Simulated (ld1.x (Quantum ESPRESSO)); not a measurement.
**An ultrasoft potential for cobalt, from input to tests**

Do these settings give a usable potential? It is generated, then checked for transferability, scattering, ghosts and hardness.

Method: ld1.x (Quantum ESPRESSO) 7.5, PBE, scalar-relativistic.

## Step 1: The atom and the settings

Typed settings, in words:

* element: cobalt (Co, Z = 27)
* type: ultrasoft
* frozen core: [Ne]
* valence charge: 17
* reference configuration: 3s2 3p6 3d7 4s2 4p0
* partial waves: 3s (bound): rcut 1.30, rcutus 1.55 bohr; 4s (bound): rcut 1.30, rcutus 1.55 bohr; 3p (bound): rcut 1.15, rcutus 1.25 bohr; 4p (bound, empty): rcut 1.15, rcutus 1.25 bohr; 3d (bound): rcut 0.95, rcutus 1.35 bohr; 3d channel at 2.4 Ry: rcut 0.95, rcutus 1.35 bohr
* local potential: all-electron potential smoothed inside 1.05 bohr (lloc = -1)
* core correction: a·sin(br)/r model core inside 0.65 bohr
* augmentation charge: PSQ, inside the norm-conserving radii

The outer shells as boxes (Hund's rule for the drawing; the calculation is spin-unpolarised):

```
[Ne] core
3s [↑↓]
3p [↑↓][↑↓][↑↓]
3d [↑↓][↑↓][↑ ][↑ ][↑ ]
4s [↑↓]
4p [  ][  ][  ]
```

The nodes and maxima of the atom's own shells, from an earlier all-electron run, set the scale for the radii.

All-electron outer shells of the reference configuration (PBE, scalar-relativistic, ld1.x):

| shell | level (eV) | outermost node (bohr) | outermost maximum (bohr) |
| --- | --- | --- | --- |
| 2s | -899.00 | 0.08 | 0.21 |
| 2p | -769.94 | – | 0.17 |
| 3s | -102.40 | 0.31 | 0.66 |
| 3p | -65.64 | 0.28 | 0.68 |
| 3d | -8.20 | – | 0.66 |
| 4s | -5.47 | 0.96 | 2.32 |
| 4p | -1.28 | 1.05 | 3.25 |

## Step 2: Generation

Contents of Co.in:

```
 &input
   title='Co', zed=27., rel=1, dft='PBE', iswitch=3,
   config='[Ar] 3d7 4s2 4p0',
   nld=3, rlderiv=1.70, eminld=-10.0, emaxld=5.0, deld=0.04
 /
 &inputp
   pseudotype=3, tm=.true., lloc=-1, rcloc=1.05,
   nlcc=.true., rcore=0.65,
   which_augfun='PSQ', rmatch_augfun_nc=.true.,
   file_pseudopw='Co.UPF', file_wfcaegen='ae.wfc', file_wfcncgen='nc.wfc', file_beta='beta', file_chi='chi', file_wfcusgen='us.wfc'
 /
6
3S  1  0   2.00   0.00  1.30  1.55  0.0
4S  2  0   2.00   0.00  1.30  1.55  0.0
3P  2  1   6.00   0.00  1.15  1.25  0.0
4P  3  1   0.00   0.00  1.15  1.25  0.0
3D  3  2   7.00   0.00  0.95  1.35  0.0
3D  3  2   0.00   2.40  0.95  1.35  0.0
 &test
   configts(1)='3s2 3p6 3d7 4s2 4p0'
 /
```

On the command line:

```console
$ ld1.x < Co.in > Co.out
```

What the program wrote to Co.out (without the banner and most projector matrices):

```text
     Program LD1 v.7.5
     --------------------------- All-electron run ----------------------------

     Co
     scalar relativistic calculation

     atomic number is 27.00
     dft =PBE   lsd =0 sic =0 latt =0  beta=0.20 tr2=1.0E-14
     Exchange-correlation= PBE
                           (   1   4   3   4   0   0   0)
     mesh =1193 r(mesh) =  99.89935 a.u. xmin = -7.00 dx = 0.01250
     1 Ry =  13.60569312 eV, c = 137.03599908

     n l     nl                  e(Ry)          e(Ha)          e(eV)
     1 0     1S 1( 2.00)      -558.0826      -279.0413     -7593.1006
     2 0     2S 1( 2.00)       -66.0755       -33.0378      -899.0036
     2 1     2P 1( 6.00)       -56.5897       -28.2948      -769.9416
     3 0     3S 1( 2.00)        -7.5266        -3.7633      -102.4044
     3 1     3P 1( 6.00)        -4.8242        -2.4121       -65.6364
     3 2     3D 1( 7.00)        -0.6030        -0.3015        -8.2040
     4 0     4S 1( 2.00)        -0.4020        -0.2010        -5.4697
     4 1     4P 1( 0.00)        -0.0938        -0.0469        -1.2766

     final scf error:  8.6E-15 reached in  32 iterations

     Etot =   -2786.294851 Ry,   -1393.147426 Ha,  -37909.472698 eV

     Ekin =    2822.267919 Ry,    1411.133959 Ha,   38398.911213 eV
     Encl =   -6674.713191 Ry,   -3337.356595 Ha,  -90814.099355 eV
     Eh   =    1184.776043 Ry,     592.388022 Ha,   16119.699266 eV
     Exc  =    -118.625623 Ry,     -59.312811 Ha,   -1613.983821 eV

     normalization and overlap integrals

     s(1S/1S) =  1.000000  <r> =   0.0562  <r2> =    0.0042  r(max) =   0.0366
     s(2S/2S) =  1.000000  <r> =   0.2555  <r2> =    0.0770  r(max) =   0.2131
     s(2P/2P) =  1.000000  <r> =   0.2250  <r2> =    0.0622  r(max) =   0.1723
     s(3S/3S) =  1.000000  <r> =   0.7736  <r2> =    0.6913  r(max) =   0.6648
     s(3P/3P) =  1.000000  <r> =   0.8160  <r2> =    0.7864  r(max) =   0.6816
     s(3D/3D) =  1.000000  <r> =   1.0711  <r2> =    1.5569  r(max) =   0.6648
     s(4S/4S) =  1.000000  <r> =   2.8937  <r2> =    9.7888  r(max) =   2.3202
     s(4P/4P) =  1.000000  <r> =   4.4224  <r2> =   23.7598  r(max) =   3.2517

     ------------------------ End of All-electron run ------------------------

     --------------------- Generating US pseudopotential ---------------------

      Generating local potential from pseudized AE potential:
      Matching radius rcloc =   1.0500

      Local pseudo, rcloc= 1.056 Estimated cut-off energy=    22.30 Ry

      Computing core charge for nlcc:

       r > 0.66 : true rho core
       r < 0.66 : rho core = a sin(br)/r    a=   1.49  b=   4.33

      Integrated core pseudo-charge :   0.26
      Wfc-us  3S rcutus= 1.536  Estimated cut-off energy=    23.91 Ry
      Wfc-us  4S rcutus= 1.536  Estimated cut-off energy=    49.38 Ry
      Wfc-us  3P rcutus= 1.258  Estimated cut-off energy=    52.71 Ry
      Wfc-us  4P rcutus= 1.258  Estimated cut-off energy=    96.13 Ry
      Wfc-us  3D rcutus= 1.355  Estimated cut-off energy=    62.94 Ry
      Wfc-us  3D rcutus= 1.355  Estimated cut-off energy=   110.59 Ry

     Q pseudized with Bessel functions
     Expected ecutrho=     437.5656 due to l1=  2   l2=  2

     ------------------- End of pseudopotential generation -------------------

     [... the all-electron block is printed once more ...]


     Computing logarithmic derivative in   1.70819
     Computing logarithmic derivative in   1.70819
     Computing the partial wave expansion
     R is outside the sphere for l=    0 j= 0.00
     R is outside the sphere for l=    0 j= 0.00
     R is outside the sphere for l=    1 j= 0.00
     R is outside the sphere for l=    1 j= 0.00
     R is outside the sphere for l=    2 j= 0.00
     R is outside the sphere for l=    2 j= 0.00

     ---------------------- Testing the pseudopotential ----------------------

     Co
     scalar relativistic calculation

     atomic number is 27.00   valence charge is 17.00
     dft =PBE   lsd =0 sic =0 latt =0  beta=0.20 tr2=1.0E-14
     mesh =1193 r(mesh) =  99.89935 xmin = -7.00 dx = 0.01250

     n l     nl             e AE (Ry)        e PS (Ry)    De AE-PS (Ry)
     1 0     3S   1( 2.00)       -7.52658       -7.52654       -0.00004
     2 1     3P   1( 6.00)       -4.82419       -4.82415       -0.00004
     3 2     3D   1( 7.00)       -0.60298       -0.60295       -0.00003
     2 0     4S   1( 2.00)       -0.40202       -0.40201       -0.00001
     3 1     4P   1( 0.00)       -0.09383       -0.09383       -0.00001

     eps = 1.3E-15  iter =  6

     Etot =   -2786.294851 Ry,   -1393.147426 Ha,  -37909.472698 eV
     Etotps =  -294.196448 Ry,    -147.098224 Ha,   -4002.746584 eV

     Ekin =      85.341392 Ry,      42.670696 Ha,    1161.128784 eV
     Encl =    -660.778482 Ry,    -330.389241 Ha,   -8990.349247 eV
     Ehrt =     253.462343 Ry,     126.731172 Ha,    3448.530859 eV
     Ecxc =     -30.201577 Ry,     -15.100788 Ha,    -410.913384 eV
     (Ecc =      -0.290205 Ry,      -0.145103 Ha,      -3.948440 eV)
     Epseu=      57.979876 Ry,      28.989938 Ha,     788.856404 eV

     ---------------------- End of pseudopotential test ----------------------
```

Wall time 2.1 s (1 thread of Neoverse-V2, shared host). (Generation and the later configuration tests together.)

All-electron and pseudo partial waves u(r) = r·R(r), from the program's wave files:

| r (bohr) | 4s AE | 4s PS | 4p AE | 4p PS |
| --- | --- | --- | --- | --- |
| 0.078 | -0.0152 | 0.2101 | 0.0753 | -0.0129 |
| 0.155 | -0.1607 | 0.4015 | 0.0955 | -0.0482 |
| 0.232 | -0.1205 | 0.5627 | 0.0438 | -0.0988 |
| 0.310 | 0.0092 | 0.6839 | -0.0319 | -0.1550 |
| 0.388 | 0.1391 | 0.7554 | -0.0988 | -0.2053 |
| 0.465 | 0.2282 | 0.7749 | -0.1437 | -0.2397 |
| 0.542 | 0.2695 | 0.7460 | -0.1659 | -0.2534 |
| 0.620 | 0.2678 | 0.6738 | -0.1679 | -0.2448 |
| 0.698 | 0.2328 | 0.5681 | -0.1541 | -0.2165 |
| 0.775 | 0.1761 | 0.4421 | -0.1293 | -0.1747 |
| 0.852 | 0.1063 | 0.3058 | -0.0972 | -0.1259 |
| 0.930 | 0.0291 | 0.1679 | -0.0604 | -0.0750 |
| 1.008 | -0.0497 | 0.0385 | -0.0212 | -0.0268 |
| 1.085 | -0.1256 | -0.0755 | 0.0181 | 0.0168 |
| 1.162 | -0.1976 | -0.1733 | 0.0570 | 0.0569 |
| 1.240 | -0.2651 | -0.2561 | 0.0952 | 0.0952 |
| 1.318 | -0.3265 | -0.3244 | 0.1319 | 0.1319 |
| 1.395 | -0.3809 | -0.3808 | 0.1662 | 0.1662 |
| 1.472 | -0.4290 | -0.4290 | 0.1985 | 0.1985 |
| 1.550 | -0.4716 | -0.4716 | 0.2291 | 0.2291 |
| 1.628 | -0.5082 | -0.5082 | 0.2575 | 0.2575 |
| 1.705 | -0.5390 | -0.5390 | 0.2836 | 0.2836 |
| 1.782 | -0.5648 | -0.5648 | 0.3076 | 0.3076 |
| 1.860 | -0.5862 | -0.5862 | 0.3300 | 0.3300 |
| 1.938 | -0.6032 | -0.6032 | 0.3505 | 0.3505 |
| 2.015 | -0.6163 | -0.6163 | 0.3690 | 0.3690 |

(Continued in part 2 of 2.)
